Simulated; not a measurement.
# Hf2Te3: one candidate of a structure search

Where does this trial cell of Hf2Te3 go when cell and atoms are let free?

Program: an electronic-structure code. Level of theory: DFT PBE, scalar-relativistic, plane waves, PAW. These are calculated values, not measurements.

### 1 Starting point

The structure is hexagonal, space group P-6m2 (No. 187). The conventional cell has a = 4.654 Å, b = 4.654 Å, c = 8.730 Å, α = 90.00°, β = 90.00°, γ = 120.00°. Hf (site symmetry 3m) is surrounded by 2 Te at 2.00 to 2.36 Å. Te (site symmetry -6m2) is surrounded by 3 Te at 2.69 Å. Te (site symmetry -6m2) has 2 Hf at 2.00 Å as nearest neighbours. Te (site symmetry -6m2) has 2 Hf at 2.36 Å and 3 Te at 2.69 Å as nearest neighbours.

Structure file:

```xyz
5
Lattice="4.6539 0.0000 0.0000 -2.3269 4.0304 0.0000 0.0000 0.0000 8.7298" Properties=species:S:1:pos:R:3 pbc="T T T"
Hf    2.3269    1.3435    6.3690
Hf    2.3269    1.3435    2.3607
Te    0.0000    0.0000    0.0000
Te    2.3269    1.3435    4.3649
Te    2.3269    1.3435    0.0000
```

Recipe of the guess: random cell by space group and Wyckoff sites (P-6m2, No. 187). The dimensions are guesses.

### 2 A first look at the guess

Input file input.yaml:

```yaml
crystal:
  lattice:
    - [4.65388856, 0.0, 0.0]
    - [-2.32694428, 4.03038572, 0.0]
    - [0.0, 0.0, 8.72977725]
  atoms:
    - { symbol: Hf, position: [0.66666667, 0.33333333, 0.72957712] }
    - { symbol: Hf, position: [0.66666667, 0.33333333, 0.27042288] }
    - { symbol: Te, position: [0.0, 0.0, 0.0] }
    - { symbol: Te, position: [0.66666667, 0.33333333, 0.5] }
    - { symbol: Te, position: [0.66666667, 0.33333333, 0.0] }
basis:
  ecutwfc: 420
kpoints:
  mp_grid: { grid: [6, 6, 2] }
hamiltonian:
  xc: pbe
scf:
  occupations: { method: gaussian, width: 0.1 }
  lower_state_search: "off"
output:
  forces: true
  stress: true
  eigenvalues: true
```

On the command line:

```bash
> dft run input.yaml --threads 1 --pin off --max-ram 2560MiB --backend cpu --events-out ev --progress --plain --runs-dir out
```

Output, cut to the lines that bear on the results:

```text
Warning: RAYON_NUM_THREADS=1 ignored (pool sized by the plan → 1); use --threads N
[...]
Pseudopotentials: kind: paw
Pseudopotential: Hf, paw, valence charge 26, recommended cutoff 420 eV (normal), Hf.paw
Pseudopotential: Te, paw, valence charge 16, recommended cutoff 420 eV (normal), Te.paw
Functional definition: PBE
[...]
Crystal: 5 atoms, lattice volume = 163.744 Å³
Basis set: ecut = 420 eV, 3251 PW (Γ), exchange–correlation on 64×64×120 points (8 copies of the dense FFT grid, shifted against one another)
Bands: 60, of which v1, the nominal top of the filled ones, is band 50 counted from 1 (49 counted from 0)
Symmetry: 12 space group operations
Space group: P-6m2 (ITA 187), of the structure as read, at distance tolerance 5.5e-5 Å
[...]
SCF converged after 9 iterations
Free energy (F): -52360.834154 eV
[...]
E sigma→0 (E₀):  -52360.818680 eV
Entropy (-TS):   -0.030948 eV (-6.190 meV/atom)
Fermi energy:    10.838381 eV
[...]
--- Forces (eV/Å), atoms counted from 1 ---
  atom   1  Hf    -0.00000000     0.00000000    21.17219817
  atom   2  Hf     0.00000000     0.00000000   -21.17219817
  atom   3  Te    -0.00000000     0.00000000    -0.00000000
  atom   4  Te    -0.00000000     0.00000000    -0.00000000
  atom   5  Te     0.00000000    -0.00000000     0.00000000
[...]
--- Stress (GPa, compression-positive) ---
        7.463794      -0.000000      -0.000000
       -0.000000       7.463794       0.000000
       -0.000000       0.000000     142.582614
  P = ⅓ Tr σ = 52.5034 GPa (525.034 kbar)
--- Band table (eV; the first three rows and the last of 14) ---
[...]
```

It took 12 s on 1 thread of Intel Xeon Platinum 8259CL at 2.50GHz (Skylake/Cascade Lake), shared host; peak memory 0.48 GiB.

From the probe: pressure 52.5 GPa, largest force 21.17 eV/Å, gap on this mesh none (metal). A cheap, loose relaxation comes first.

(Continued in part 2 of 3.)
